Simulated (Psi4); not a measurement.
# SiNH4ClO (SMILES N[SiH](O)Cl): MP3/6-31G(d) (spherical functions), part 2 of 2

Psi4 1.11. Earlier steps stand in the parts before.

**3. The doublet cation at the same level**

File clh4nosi.in:

```
memory 2200 mb

molecule {
  1 2
  N     -0.749800     0.885600    -0.289000
  Si     0.524400    -0.226200    -0.115300
  O      0.551300    -0.861300     1.386900
  Cl     0.173100    -1.641600    -1.566900
  H     -1.217200     0.998000    -1.172700
  H     -0.806900     1.712400     0.283000
  H      1.896700     0.277200    -0.308600
  H     -0.279500    -1.201200     1.726700
  symmetry c1
  no_reorient
  no_com
}

set reference uhf
set puream true
set e_convergence 1e-09
set d_convergence 1e-08
set scf_type pk
set num_frozen_docc 12
set maxiter 100
set mp_type conv

result, w = energy('mp3/6-31G*', return_wfn=True)
```

Launch:

```console
psi4 -i clh4nosi.in -o clh4nosi.out -n 1
```

clh4nosi.out:

```text
Psi4 1.11 release

   => Loading Basis Set <=

    Name: 6-31G*
    Role: ORBITAL
    Keyword: BASIS

         ---------------------------------------------------------
                                   SCF
                              UHF Reference
                        1 Threads,   2098 MiB Core
         ---------------------------------------------------------

  ==> Geometry <==

    Molecular point group: c1
    Full point group: C1

    Geometry (in Angstrom), charge = 1, multiplicity = 2:

       Center              X                  Y                   Z               Mass
    ------------   -----------------  -----------------  -----------------  -----------------
         N           -0.749800000000     0.885600000000    -0.289000000000    14.003074004430
         SI           0.524400000000    -0.226200000000    -0.115300000000    27.976926534650
         O            0.551300000000    -0.861300000000     1.386900000000    15.994914619570
         CL           0.173100000000    -1.641600000000    -1.566900000000    34.968852682000
         H           -1.217200000000     0.998000000000    -1.172700000000     1.007825032230
         H           -0.806900000000     1.712400000000     0.283000000000     1.007825032230
         H            1.896700000000     0.277200000000    -0.308600000000     1.007825032230
         H           -0.279500000000    -1.201200000000     1.726700000000     1.007825032230

  Running in c1 symmetry.

  Rotational constants: A =      0.20279  B =      0.08334  C =      0.06416 [cm^-1]
  Rotational constants: A =   6079.34604  B =   2498.49839  C =   1923.59860 [MHz]
  Nuclear repulsion =  228.759091773363366

  Charge       = 1
  Multiplicity = 2
  Electrons    = 49
  Nalpha       = 25
  Nbeta        = 24

  ==> Algorithm <==

  SCF Algorithm Type is PK.
  DIIS enabled.
  MOM disabled.
  Fractional occupation disabled.
  Guess Type is SAD.
  Energy threshold   = 1.00e-09
  Density threshold  = 1.00e-08
  Integral threshold = 1.00e-12

  ==> Primary Basis <==

  Basis Set: 6-31G*
    Blend: 6-31G*
    Number of shells: 36
    Number of basis functions: 72
    Number of Cartesian functions: 76
    Spherical Harmonics?: true
    Max angular momentum: 2

  ==> Integral Setup <==

  Using in-core PK algorithm.
   Calculation information:
      Number of atoms:                   8
      Number of AO shells:              36
      Number of primitives:            100
      Number of atomic orbitals:        76
      Number of basis functions:        72

      Integral cutoff                 1.00e-12
      Number of threads:                 1

  Performing in-core PK
  Using 6909012 doubles for integral storage.
  We computed 203186 shell quartets total.
  Whereas there are 222111 unique shell quartets.

  ==> DiskJK: Disk-Based J/K Matrices <==

    J tasked:                  Yes
    K tasked:                  Yes
    wK tasked:                  No
    Memory [MiB]:             1573
    Schwarz Cutoff:          1E-12

  Minimum eigenvalue in the overlap matrix is 1.5763866363E-02.
  Reciprocal condition number of the overlap matrix is 3.6020430286E-03.
    Using symmetric orthogonalization.

  ==> Pre-Iterations <==

  SCF Guess: Superposition of Atomic Densities via on-the-fly atomic UHF (no occupation information).

   -------------------------
    Irrep   Nso     Nmo
   -------------------------
     A         72      72
   -------------------------
    Total      72      72
   -------------------------

  ==> Iterations <==

                        Total Energy        Delta E     RMS |[F,P]|

   @UHF iter SAD:  -879.47155819462012   -8.79472e+02   0.00000e+00
   @UHF iter   1:  -879.63372052703130   -1.62162e-01   6.73673e-03 ADIIS/DIIS
   @UHF iter   2:  -879.74104110543237   -1.07321e-01   4.22224e-03 ADIIS/DIIS
   @UHF iter   3:  -879.78390601585477   -4.28649e-02   1.06119e-03 ADIIS/DIIS
   @UHF iter   4:  -879.80192087362866   -1.80149e-02   7.68711e-04 ADIIS/DIIS
   @UHF iter   5:  -879.81393872498711   -1.20179e-02   4.93556e-04 ADIIS/DIIS
   @UHF iter   6:  -879.81943101532761   -5.49229e-03   2.52888e-04 ADIIS/DIIS
   @UHF iter   7:  -879.81994335476759   -5.12339e-04   2.83985e-04 ADIIS/DIIS
   @UHF iter   8:  -879.82063510207843   -6.91747e-04   1.23597e-04 ADIIS/DIIS
   @UHF iter   9:  -879.82092498955467   -2.89887e-04   4.10341e-05 DIIS
   @UHF iter  10:  -879.82095182135413   -2.68318e-05   1.60956e-05 DIIS
   @UHF iter  11:  -879.82095542339925   -3.60205e-06   6.91692e-06 DIIS
   @UHF iter  12:  -879.82095625894749   -8.35548e-07   3.19054e-06 DIIS
   @UHF iter  13:  -879.82095642884246   -1.69895e-07   1.22101e-06 DIIS
   @UHF iter  14:  -879.82095645197626   -2.31338e-08   3.87318e-07 DIIS
   @UHF iter  15:  -879.82095645375875   -1.78250e-09   1.20510e-07 DIIS
   @UHF iter  16:  -879.82095645391223   -1.53477e-10   4.30300e-08 DIIS
   @UHF iter  17:  -879.82095645393213   -1.98952e-11   1.78212e-08 DIIS
   @UHF iter  18:  -879.82095645393508   -2.95586e-12   7.73840e-09 DIIS
  Energy and wave function converged.

  ==> Post-Iterations <==

   @Spin Contamination Metric:   9.769990677E-03
   @S^2 Expected:                7.500000000E-01
   @S^2 Observed:                7.597699907E-01
   @S   Expected:                5.000000000E-01
   @S   Observed:                5.000000000E-01

    Orbital Energies [Eh]
    ---------------------

    Alpha Occupied:

       1A   -104.988699     2A    -69.065793     3A    -20.773521
       4A    -15.976583     5A    -10.729993     6A     -8.197978
       7A     -8.195351     8A     -8.195243     9A     -6.420341
      10A     -4.528066    11A     -4.526411    12A     -4.525002
      13A     -1.585137    14A     -1.549265    15A     -1.279624
      16A     -1.057380    17A     -1.047207    18A     -0.940068
      19A     -0.923726    20A     -0.794552    21A     -0.764078
      22A     -0.738352    23A     -0.691990    24A     -0.644867
      25A     -0.639500

    Alpha Virtual:

      26A     -0.069151    27A     -0.026493    28A     -0.006838
      29A      0.007717    30A      0.039397    31A      0.090641
      32A      0.101684    33A      0.139320    34A      0.200116
      35A      0.263472    36A      0.307505    37A      0.419030
      38A      0.427530    39A      0.485158    40A      0.533041
      41A      0.550431    42A      0.571017    43A      0.617123
      44A      0.658029    45A      0.734943    46A      0.824704
      47A      0.834735    48A      0.859941    49A      0.892089
      50A      0.933524    51A      0.970210    52A      0.988480
      53A      1.024826    54A      1.039251    55A      1.060745
      56A      1.109225    57A      1.126728    58A      1.152528
      59A      1.219992    60A      1.321884    61A      1.392558
      62A      1.553980    63A      1.610001    64A      1.701766
      65A      1.843713    66A      1.980571    67A      2.023226
      68A      2.122213    69A      2.311569    70A      2.384839
      71A      2.573348    72A      2.761270

    Beta Occupied:

       1A   -104.988712     2A    -69.066374     3A    -20.773056
       4A    -15.942693     5A    -10.730008     6A     -8.198066
       7A     -8.195361     8A     -8.195201     9A     -6.421239
      10A     -4.529040    11A     -4.526816    12A     -4.526172
      13A     -1.553951    14A     -1.458323    15A     -1.278669
      16A     -1.031209    17A     -1.024442    18A     -0.925871
      19A     -0.789354    20A     -0.769064    21A     -0.733774
      22A     -0.690724    23A     -0.644544    24A     -0.637189

    Beta Virtual:

      25A     -0.270459    26A     -0.054502    27A     -0.023545
      28A      0.011269    29A      0.016440    30A      0.048134
      31A      0.104358    32A      0.112866    33A      0.141820
      34A      0.201855    35A      0.273015    36A      0.310097
      37A      0.420521    38A      0.428849    39A      0.500091
      40A      0.535803    41A      0.560960    42A      0.603775
      43A      0.621095    44A      0.671632    45A      0.811420
      46A      0.843992    47A      0.861698    48A      0.874259
      49A      0.905125    50A      0.940901    51A      0.971015
      52A      0.992523    53A      1.034919    54A      1.042115
      55A      1.067630    56A      1.112579    57A      1.136385
      58A      1.184430    59A      1.227681    60A      1.326219
      61A      1.393374    62A      1.592733    63A      1.666653
      64A      1.766947    65A      1.844328    66A      1.988775
      67A      2.053158    68A      2.172481    69A      2.344161
      70A      2.401673    71A      2.573847    72A      2.762701

    Final Occupation by Irrep:
              A
    DOCC [    24 ]
    SOCC [     1 ]
    NA   [    25 ]
    NB   [    24 ]

  @UHF Final Energy:  -879.82095645393508

   => Energetics <=

    Nuclear Repulsion Energy =            228.7590917733633660
    One-Electron Energy =               -1660.7515149726234540
    Two-Electron Energy =                 552.1714667453248921
    Total Energy =                       -879.8209564539350822

  UHF NO Occupations:
  HONO-2 :   23  A 1.9990000
  HONO-1 :   24  A 1.9975140
  HONO-0 :   25  A 1.0000000
  LUNO+0 :   26  A 0.0024860
  LUNO+1 :   27  A 0.0010000
  LUNO+2 :   28  A 0.0007987
  LUNO+3 :   29  A 0.0005688

Computation Completed

Properties will be evaluated at   0.000000,   0.000000,   0.000000 [a0]

Properties computed using the SCF density matrix

 Multipole Moments:

 ------------------------------------------------------------------------------------
     Multipole            Electronic (a.u.)      Nuclear  (a.u.)        Total (a.u.)
 ------------------------------------------------------------------------------------

 L = 1.  Multiply by 2.5417464519 to convert [e a0] to [Debye]
 Dipole X            :        -18.5370902           17.0816124           -1.4554778
 Dipole Y            :         58.4457293          -56.6517216            1.7940077
 Dipole Z            :         34.9560899          -35.2450930           -0.2890031
 Magnitude           :                                                    2.3281757

 ------------------------------------------------------------------------------------

	total time  =          2 seconds =       0.03 minutes
 MINTS: Wrapper to libmints.

   Calculation information:
      Number of threads:                 1
      Number of atoms:                   8
      Number of AO shells:              36
      Number of SO shells:              36
      Number of primitives:            100
      Number of atomic orbitals:        76
      Number of basis functions:        72

      Number of irreps:                  1
      Integral cutoff                 1.00e-12
      Number of functions per irrep: [  72 ]

 OEINTS: Overlap, kinetic, potential, dipole, and quadrupole integrals
         stored in file 35.

      Computing two-electron integrals...done
      Computed 3207366 non-zero two-electron integrals.
        Stored in file 33.

  Module OCC Options:
  ----------------------------------------------------------------------------
  ACTIVE                        => (empty)
  BASIS_RELATIVISTIC            => (empty)
  BENCH                         => (empty)
  CACHELEVEL                    => (empty)
  CCL_ENERGY                    => (empty)
  CC_MAXITER                    => (empty)
  CC_TYPE                       => (empty)
  CEPA_OS_SCALE                 => (empty)
  CEPA_SOS_SCALE                => (empty)
  CEPA_SS_SCALE                 => (empty)
  CEPA_TYPE                     => (empty)
  CI_TYPE                       => (empty)
  CUBEPROP_BASIS_FUNCTIONS      => (empty)
  CUBEPROP_FILEPATH             => (empty)
  CUBEPROP_ISOCONTOUR_THRESHOLD => (empty)
  CUBEPROP_ORBITALS             => (empty)
  CUBEPROP_TASKS                => (empty)
  CUBIC_BASIS_TOLERANCE         => (empty)
  CUBIC_BLOCK_MAX_POINTS        => (empty)
  CUBIC_GRID_OVERAGE            => (empty)
  CUBIC_GRID_SPACING            => (empty)
  CUTOFF                        => (empty)
  DDX                           => (empty)
  DEBUG                         => (empty)
  DERTYPE                       => (empty)
  DF_BASIS_CC                   => (empty)
  DIE_IF_NOT_CONVERGED          => (empty)
  DIIS_MAX_VECS                 => (empty)
  DIIS_MIN_VECS                 => (empty)
  DKH_ORDER                     => (empty)
  DOCC                          => (empty)
  DO_DIIS                       => (empty)
  DO_LEVEL_SHIFT                => (empty)
  DO_SCS                        => (empty)
  DO_SOS                        => (empty)
  E3_SCALE                      => (empty)
  EA_POLES                      => (empty)
  EKT_EA                        => (empty)
  EKT_IP                        => (empty)
  EP_EA_POLES                   => (empty)
  EP_IP_POLES                   => (empty)
  EP_MAXITER                    => (empty)
  EXTERNAL_POTENTIAL_SYMMETRY   => (empty)
  E_CONVERGENCE                 => 1e-09           !
  FREEZE_CORE                   => (empty)
  FREEZE_CORE_POLICY            => (empty)
  FROZEN_DOCC                   => (empty)
  FROZEN_UOCC                   => (empty)
  INTEGRAL_PACKAGE              => (empty)
  IP_POLES                      => (empty)
  LEVEL_SHIFT                   => (empty)
  LITERAL_CFOUR                 => (empty)
  LS_THC_BASIS_TOLERANCE        => (empty)
  LS_THC_DF                     => (empty)
  LS_THC_PRUNING_SCHEME         => (empty)
  LS_THC_RADIAL_POINTS          => (empty)
  LS_THC_SPHERICAL_POINTS       => (empty)
  LS_THC_S_EPSILON              => (empty)
  LS_THC_WEIGHTS_TOLERANCE      => (empty)
  MAT_NUM_COLUMN_PRINT          => (empty)
  MAX_MOGRAD_CONVERGENCE        => (empty)
  MAX_RADIAL_MOMENT             => (empty)
  MBIS_D_CONVERGENCE            => (empty)
  MBIS_MAXITER                  => (empty)
  MBIS_PRUNING_SCHEME           => (empty)
  MBIS_RADIAL_POINTS            => (empty)
  MBIS_SPHERICAL_POINTS         => (empty)
  MOGRAD_DAMPING                => (empty)
  MOLDEN_WITH_VIRTUAL           => (empty)
  MO_MAXITER                    => (empty)
  MO_READ                       => (empty)
  MO_STEP_MAX                   => (empty)
  MO_WRITE                      => (empty)
  MP2_OS_SCALE                  => (empty)
  MP2_SOS_SCALE                 => (empty)
  MP2_SOS_SCALE2                => (empty)
  MP2_SS_SCALE                  => (empty)
  MP2_TYPE                      => (empty)
  MP_TYPE                       => CONV            !
  NAT_ORBS                      => (empty)
  NUM_FROZEN_DOCC               => 12              !
  NUM_FROZEN_UOCC               => (empty)
  NUM_GPUS                      => (empty)
  OCC_ORBS_PRINT                => (empty)
  OEPROP                        => (empty)
  OPT_METHOD                    => (empty)
  ORBITAL_OPTIMIZER_PACKAGE     => (empty)
  ORB_OPT                       => FALSE           !
  ORB_RESP_SOLVER               => (empty)
  ORTH_TYPE                     => (empty)
  OS_SCALE                      => (empty)
  PARENT_SYMMETRY               => (empty)
  PCG_BETA_TYPE                 => (empty)
  PCG_CONVERGENCE               => (empty)
  PCG_MAXITER                   => (empty)
  PCM                           => (empty)
  PE                            => (empty)
  PRINT                         => (empty)
  PRINT_NOONS                   => (empty)
  PROPERTIES                    => (empty)
  PROPERTIES_ORIGIN             => (empty)
  PUREAM                        => TRUE            !
  QC_MODULE                     => (empty)
  RAS1                          => (empty)
  RAS2                          => (empty)
  RAS3                          => (empty)
  RAS4                          => (empty)
  RELATIVISTIC                  => (empty)
  RELAXED                       => (empty)
  REMP_A                        => (empty)
  RESTRICTED_DOCC               => (empty)
  RESTRICTED_UOCC               => (empty)
  RMS_MOGRAD_CONVERGENCE        => (empty)
  R_CONVERGENCE                 => (empty)
  SCF_TYPE                      => PK              !
  SCREENING                     => (empty)
  SCS_TYPE                      => (empty)
  SOCC                          => (empty)
  SOS_TYPE                      => (empty)
  SPIN_SCALE_TYPE               => NONE            !
  SS_SCALE                      => (empty)
  SYMMETRIZE                    => (empty)
  TPDM_ABCD_TYPE                => (empty)
  WFN                           => (empty)
  WFN_TYPE                      => OMP3            !
  WRITER_FILE_LABEL             => (empty)
  ZORA_BASIS_TOLERANCE          => (empty)
  ZORA_NR_DEBUG                 => (empty)
  ZORA_PRUNING_SCHEME           => (empty)
  ZORA_RADIAL_POINTS            => (empty)
  ZORA_SPHERICAL_POINTS         => (empty)

 ==============================================================================
 ==============================================================================
 ==============================================================================

                             MP3

 ==============================================================================
 ==============================================================================
 ==============================================================================

	MO spaces per irreps...

	IRREP   FC   AOCC  BOCC  AVIR    BVIR  FV
	==========================================
	   A    12    13    12    47     48     0
	==========================================

	Computing MP2 energy using SCF MOs (Canonical MP2)...
	==============================================================================
	Nuclear Repulsion Energy (a.u.)    :   228.75909177336337
	SCF Energy (a.u.)                  :  -879.82095645393508
	REF Energy (a.u.)                  :  -879.82095645393508
	Alpha-Alpha Contribution (a.u.)    :    -0.07079860203021
	Alpha-Beta Contribution (a.u.)     :    -0.37761847288868
	Beta-Beta Contribution (a.u.)      :    -0.05944782983972
	Scaled_SS Correlation Energy (a.u.):    -0.04341547728998
	Scaled_OS Correlation Energy (a.u.):    -0.45314216746642
	SCS-MP2 Total Energy (a.u.)        :  -880.31751409869150
	SOS-MP2 Total Energy (a.u.)        :  -880.31186046869038
	SCSN-MP2 Total Energy (a.u.)       :  -880.05019017402617
	SCS-MP2-VDW Total Energy (a.u.)    :  -880.36943131516750
	SOS-PI-MP2 Total Energy (a.u.)     :  -880.34962231597922
	MP2 Correlation Energy (a.u.)      :    -0.50786490475861
	MP2 Total Energy (a.u.)            :  -880.32882135869374
	==============================================================================

	Computing MP3 energy using SCF MOs (Canonical MP3)...
	==============================================================================
	Nuclear Repulsion Energy (a.u.)    :   228.75909177336337
	SCF Energy (a.u.)                  :  -879.82095645393508
	REF Energy (a.u.)                  :  -879.82095645393508
	Alpha-Alpha Contribution (a.u.)    :    -0.06845613906801
	Alpha-Beta Contribution (a.u.)     :    -0.41529366633887
	Beta-Beta Contribution (a.u.)      :    -0.05669007055835
	MP2.5 Correlation Energy (a.u.)    :    -0.52415239036196
	MP2.5 Total Energy (a.u.)          :  -880.34510884429710
	SCS-MP3 Total Energy (a.u.)        :  -880.32565784149313
	3rd Order Energy (a.u.)            :    -0.03257497120660
	MP3 Correlation Energy (a.u.)      :    -0.54043987596523
	MP3 Total Energy (a.u.)            :  -880.36139632990034
	==============================================================================

	total time  =          5 seconds =       0.08 minutes

    Psi4 run time: 0:00:09.21
```

Run time: 11 s. Hardware: 1 thread of Intel Xeon Platinum 8259CL at 2.50GHz (Skylake/Cascade Lake), shared host; peak memory 0.38 GiB.

**4. Summary of results**

The summary covers parts 1 to 2.

Level: MP3/6-31G* (spherical functions), 12 core orbitals frozen.

| quantity | value |
| --- | --- |
| singlet SiNH4ClO: total energy | -880.73486 Eh |
| singlet SiNH4ClO: HOMO energy (Hartree–Fock orbitals) | -11.55 eV |
| singlet SiNH4ClO: LUMO energy (Hartree–Fock orbitals) | 4.81 eV |
| singlet SiNH4ClO: HOMO–LUMO gap (Hartree–Fock orbitals) | 16.36 eV |
| singlet SiNH4ClO: correlation energy (12 core orbitals frozen) | -572.8 mEh |
| doublet cation: total energy | -880.36140 Eh |
| doublet cation: HOMO energy (Hartree–Fock orbitals) (highest over α and β) | -17.34 eV |
| doublet cation: LUMO energy (Hartree–Fock orbitals) (lowest over α and β) | -7.36 eV |
| doublet cation: correlation energy (12 core orbitals frozen) | -540.4 mEh |
| doublet cation: ⟨S²⟩ of the reference determinant | 0.760 |
| vertical ionisation energy (to the doublet cation) | 10.163 eV |

**Reading.** Removing an electron at fixed nuclei costs 10.16 eV (981 kJ/mol).
